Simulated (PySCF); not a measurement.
# C4H5F3O: the cost of one run

Programs: PySCF 2.14.0, with density-fitted response routines of our own. Each step states its level of theory. These are calculated values for one molecule in the gas phase, unless marked as measured. Atoms count from 0, in the outputs and in this text.

## (1) Starting geometry

13 atoms, charge 0, multiplicity 1; geometry from: GFN2-xTB, normal-mode sample at 600 K. It lies 0.98 eV above the xTB minimum.

Bonds of the start (Å): O0–C1 1.46, C1–C2 1.58, C2–C3 1.57, C3–F4 1.39, C3–C5 1.29, C5–F6 1.33, C5–F7 1.28, O0–H8 1.12, C1–H9 1.06, C1–H10 1.05, C2–H11 1.10, C2–H12 1.08.

## (2) Shielding tensors: PBE0/pcSseg-1

What the job is given:

```
{"job": {"kind": "nmr", "xc": "PBE0", "basis": "pcSseg-1"}, "charge": 0, "multiplicity": 1}
O     -1.350476     0.371069     1.108788
C     -1.433219    -0.364517    -0.145449
C     -0.161711    -0.222370    -1.068551
C      1.085252    -0.396113    -0.138515
F      1.461308    -1.732198    -0.107263
C      1.786007     0.562482     0.359140
F      1.397077     1.836707     0.333294
F      2.844078     0.446764     1.069400
H     -1.896451     1.340045     1.009772
H     -1.603524    -1.396014     0.044044
H     -2.206214    -0.116941    -0.818913
H     -0.184352     0.791719    -1.494783
H     -0.219337    -0.943256    -1.865028
```

Level: GIAO PBE0/pcSseg-1 NMR shielding, non-relativistic, gas phase.

Launch:

```
> OMP_NUM_THREADS=1 python probes_run.py task.json out
```

One launch serves the whole session: the jobs run in the order shown.

Q: Estimate the wall time and peak memory of this first job on 1 thread of Arm Neoverse N1, shared host.

About 40 s, with a peak of 0.73 GiB.
